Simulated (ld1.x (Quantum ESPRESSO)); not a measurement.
# Pseudopotential generation for cadmium: PAW, LDA (PW92)

Aim: build the potential from the settings below, then test how well it stands in for the atom: other configurations, scattering, ghost states and the plane-wave cutoff that it needs.

Method: ld1.x (Quantum ESPRESSO) 7.5, LDA (PW92), scalar-relativistic.

**1. Starting point**

The settings as typed:

```json
{
  "element": "cadmium (Cd, Z = 48)",
  "type": "PAW",
  "frozen core": "[Ar] 3d10",
  "valence charge": "20",
  "reference configuration": "4s2 4p6 4d10 5s2 5p0",
  "partial waves": "4s (bound): rcut 1.15, rcutus 1.60 bohr; 5s (bound): rcut 1.15, rcutus 1.60 bohr; 4p (bound): rcut 1.35, rcutus 1.80 bohr; 5p (bound, empty): rcut 1.35, rcutus 1.80 bohr; 4d (bound): rcut 1.40, rcutus 1.90 bohr; 4d channel at 0.2 Ry: rcut 1.40, rcutus 1.90 bohr",
  "local potential": "all-electron potential smoothed inside 1.50 bohr (lloc = -1)",
  "core correction": "not asked for",
  "augmentation charge": "GAUSS, radius 0.80 bohr"
}
```

An earlier all-electron run gives the scale for the radii.

All-electron outer shells of the reference configuration (LDA (PW92), scalar-relativistic, ld1.x):

```tsv
shell	level (eV)	outermost node (bohr)	outermost maximum (bohr)
3p	-600.93	0.14	0.32
3d	-394.00	–	0.27
4s	-105.84	0.43	0.79
4p	-66.99	0.43	0.84
4d	-11.90	0.42	0.98
5s	-5.96	1.07	2.32
5p	-1.33	1.20	3.25
```

**2. Generation**

Cd.in

```
 &input
   title='Cd', zed=48., rel=1, dft='PW', iswitch=3,
   config='[Kr] 4d10 5s2 5p0',
   nld=3, rlderiv=2.05, eminld=-10.0, emaxld=5.0, deld=0.04
 /
 &inputp
   pseudotype=3, lpaw=.true., tm=.true., lloc=-1, rcloc=1.50,
   nlcc=.false.,
   which_augfun='GAUSS', rmatch_augfun=0.80,
   file_pseudopw='Cd.UPF', file_wfcaegen='ae.wfc', file_wfcncgen='nc.wfc', file_beta='beta', file_chi='chi', file_wfcusgen='us.wfc'
 /
6
4S  1  0   2.00   0.00  1.15  1.60  0.0
5S  2  0   2.00   0.00  1.15  1.60  0.0
4P  2  1   6.00   0.00  1.35  1.80  0.0
5P  3  1   0.00   0.00  1.35  1.80  0.0
4D  3  2  10.00   0.00  1.40  1.90  0.0
4D  3  2   0.00   0.20  1.40  1.90  0.0
 &test
   configts(1)='4s2 4p6 4d10 5s2 5p0'
 /
```

On the command line:

```sh
ld1.x < Cd.in > Cd.out
```

The output, Cd.out (without the banner and most projector matrices):

```text
     Program LD1 v.7.5
     --------------------------- All-electron run ----------------------------

     Cd
     scalar relativistic calculation

     atomic number is 48.00
     dft =PW   lsd =0 sic =0 latt =0  beta=0.20 tr2=1.0E-14
     Exchange-correlation= PW
                           (   1   4   0   0   0   0   0)
     mesh =1239 r(mesh) =  99.86297 a.u. xmin = -7.00 dx = 0.01250
     1 Ry =  13.60569312 eV, c = 137.03599908

     n l     nl                  e(Ry)          e(Ha)          e(eV)
     1 0     1S 1( 2.00)     -1947.2309      -973.6155    -26493.4263
     2 0     2S 1( 2.00)      -289.1565      -144.5783     -3934.1749
     2 1     2P 1( 6.00)      -259.6245      -129.8122     -3532.3707
     3 0     3S 1( 2.00)       -53.8558       -26.9279      -732.7459
     3 1     3P 1( 6.00)       -44.1678       -22.0839      -600.9339
     4 0     4S 1( 2.00)        -7.7794        -3.8897      -105.8447
     4 1     4P 1( 6.00)        -4.9236        -2.4618       -66.9889
     3 2     3D 1(10.00)       -28.9583       -14.4792      -393.9978
     4 2     4D 1(10.00)        -0.8745        -0.4373       -11.8986
     5 0     5S 1( 2.00)        -0.4377        -0.2188        -5.9551
     5 1     5P 1( 0.00)        -0.0974        -0.0487        -1.3257

     final scf error:  2.4E-15 reached in  26 iterations

     Etot =  -11179.222207 Ry,   -5589.611104 Ha, -152101.066705 eV

     Ekin =   11629.846639 Ry,    5814.923319 Ha,  158232.124437 eV
     Encl =  -27039.616943 Ry,  -13519.808471 Ha, -367892.730286 eV
     Eh   =    4528.955143 Ry,    2264.477571 Ha,   61619.573839 eV
     Exc  =    -298.407046 Ry,    -149.203523 Ha,   -4060.034694 eV

     normalization and overlap integrals

     s(1S/1S) =  1.000000  <r> =   0.0304  <r2> =    0.0013  r(max) =   0.0198
     s(2S/2S) =  1.000000  <r> =   0.1318  <r2> =    0.0205  r(max) =   0.1112
     s(2P/2P) =  1.000000  <r> =   0.1149  <r2> =    0.0161  r(max) =   0.0888
     s(3S/3S) =  1.000000  <r> =   0.3590  <r2> =    0.1474  r(max) =   0.3259
     s(3P/3P) =  1.000000  <r> =   0.3576  <r2> =    0.1484  r(max) =   0.3178
     s(4S/4S) =  1.000000  <r> =   0.8785  <r2> =    0.8751  r(max) =   0.7916
     s(4P/4P) =  1.000000  <r> =   0.9598  <r2> =    1.0568  r(max) =   0.8427
     s(3D/3D) =  1.000000  <r> =   0.3350  <r2> =    0.1335  r(max) =   0.2668
     s(4D/4D) =  1.000000  <r> =   1.2923  <r2> =    2.0439  r(max) =   0.9790
     s(5S/5S) =  1.000000  <r> =   2.8669  <r2> =    9.5132  r(max) =   2.3194
     s(5P/5P) =  1.000000  <r> =   4.3464  <r2> =   22.7000  r(max) =   3.2505

     ------------------------ End of All-electron run ------------------------

     --------------------- Generating PAW atomic setup --------------------

      Generating local potential from pseudized AE potential:
      Matching radius rcloc =   1.5000

      Local pseudo, rcloc= 1.498 Estimated cut-off energy=    11.28 Ry

      Computing core charge for PAW:

       r > 0.57 : true rho core
       r < 0.57 : rho core = a sin(br)/r    a=  49.15  b=   4.73

      Integrated core pseudo-charge :   7.56
      Wfc-us  4S rcutus= 1.614  Estimated cut-off energy=    21.84 Ry
      Wfc-us  5S rcutus= 1.614  Estimated cut-off energy=    44.49 Ry
      Wfc-us  4P rcutus= 1.784  Estimated cut-off energy=    27.56 Ry
      Wfc-us  5P rcutus= 1.784  Estimated cut-off energy=    51.62 Ry
      Wfc-us  4D rcutus= 1.923  Estimated cut-off energy=    32.02 Ry
      Wfc-us  4D rcutus= 1.923  Estimated cut-off energy=    50.25 Ry

     Required augmentation: GAUSS   radius:    0.800000
     Message from routine us2paw:
     GAUSS augmentation functions are ususally harder than BESSEL; use BESSEL instead unless you have discontinuity in local potential

     Estimated PAW energy = -595.936485 Ryd

     The PAW screened D coefficients
     4.24316     5.03748     0.00000     0.00000     0.00000     0.00000
     5.03748     2.85165     0.00000     0.00000     0.00000     0.00000
     0.00000     0.00000    -2.55209     0.90127     0.00000     0.00000
     0.00000     0.00000     0.90127     0.24474     0.00000     0.00000
     0.00000     0.00000     0.00000     0.00000    -0.97650    -0.45594
     0.00000     0.00000     0.00000     0.00000    -0.45594    -0.35849

     The PAW descreened D coefficients (US)
     3.63268    -3.18857     0.00000     0.00000     0.00000     0.00000
    -3.18857    -3.52534     0.00000     0.00000     0.00000     0.00000
     0.00000     0.00000    12.48903    -3.55453     0.00000     0.00000
     0.00000     0.00000    -3.55453    -4.34668     0.00000     0.00000
     0.00000     0.00000     0.00000     0.00000    12.66128     6.07663
     0.00000     0.00000     0.00000     0.00000     6.07663     2.33430

     ------------------- End of pseudopotential generation -------------------

     [... the all-electron block is printed once more ...]


     Computing logarithmic derivative in   2.05972
     Computing logarithmic derivative in   2.05972
     Computing the partial wave expansion
     R is outside the sphere for l=    0 j= 0.00
     R is outside the sphere for l=    0 j= 0.00
     R is outside the sphere for l=    1 j= 0.00
     R is outside the sphere for l=    1 j= 0.00
     R is outside the sphere for l=    2 j= 0.00
     R is outside the sphere for l=    2 j= 0.00

     ---------------------- Testing the pseudopotential ----------------------

     Cd
     scalar relativistic calculation

     atomic number is 48.00   valence charge is 20.00
     dft = SLA  PW   NOGX NOGC   lsd =0 sic =0 latt =0  beta=0.20 tr2=1.0E-14
     mesh =1239 r(mesh) =  99.86297 xmin = -7.00 dx = 0.01250

     n l     nl             e AE (Ry)        e PS (Ry)    De AE-PS (Ry)
     1 0     4S   1( 2.00)       -7.77944       -7.77937       -0.00007
     2 1     4P   1( 6.00)       -4.92359       -4.92351       -0.00008
     3 2     4D   1(10.00)       -0.87453       -0.87447       -0.00005
     2 0     5S   1( 2.00)       -0.43769       -0.43769       -0.00000
     3 1     5P   1( 0.00)       -0.09743       -0.09743        0.00000

     eps = 8.5E-15  iter = 10

     Etot =  -11179.222207 Ry,   -5589.611104 Ha, -152101.066705 eV
     Etotps =  -595.936484 Ry,    -297.968242 Ha,   -8108.128925 eV

     Ekin =     447.981711 Ry,     223.990856 Ha,    6095.101689 eV
     Encl =   -1036.751895 Ry,    -518.375947 Ha,  -14105.728126 eV
     Ehrt =     291.241036 Ry,     145.620518 Ha,    3962.536165 eV
     Ecxc =    -298.407337 Ry,    -149.203669 Ha,   -4060.038653 eV

     ---------------------- End of pseudopotential test ----------------------
```

It took 3.8 s on 1 thread of Neoverse-V2, shared host. This counts the later configuration tests of the new file too.

Partial waves on a coarse radial grid (AE all-electron, PS pseudo):

```
r (bohr)    4d AE   4d PS    5s AE    5s PS
   0.095  -0.2233  0.0012   0.1235   0.2410
   0.190  -0.4736  0.0097  -0.1014   0.4576
   0.285  -0.3974  0.0316  -0.1850   0.6289
   0.380  -0.1209  0.0710  -0.0619   0.7399
   0.475   0.2013  0.1294   0.1119   0.7835
   0.570   0.4837  0.2054   0.2397   0.7610
   0.665   0.6952  0.2949   0.2930   0.6808
   0.760   0.8336  0.3917   0.2790   0.5572
   0.855   0.9101  0.4882   0.2169   0.4069
   0.950   0.9391  0.5766   0.1262   0.2467
   1.045   0.9346  0.6500   0.0226   0.0909
   1.140   0.9077  0.7031  -0.0832  -0.0504
   1.235   0.8668  0.7331  -0.1840  -0.1722
   1.330   0.8178  0.7400  -0.2762  -0.2739
   1.425   0.7650  0.7259  -0.3576  -0.3579
   1.520   0.7110  0.6952  -0.4277  -0.4279
   1.615   0.6578  0.6534  -0.4866  -0.4866
   1.710   0.6064  0.6060  -0.5348  -0.5348
   1.805   0.5576  0.5577  -0.5734  -0.5734
   1.900   0.5118  0.5118  -0.6032  -0.6032
   1.995   0.4690  0.4690  -0.6252  -0.6252
   2.090   0.4294  0.4294  -0.6404  -0.6404
   2.185   0.3927  0.3927  -0.6497  -0.6497
   2.280   0.3590  0.3590  -0.6538  -0.6538
   2.375   0.3280  0.3280  -0.6535  -0.6535
   2.470   0.2996  0.2996  -0.6496  -0.6496
```

[end of part 1 of 2]
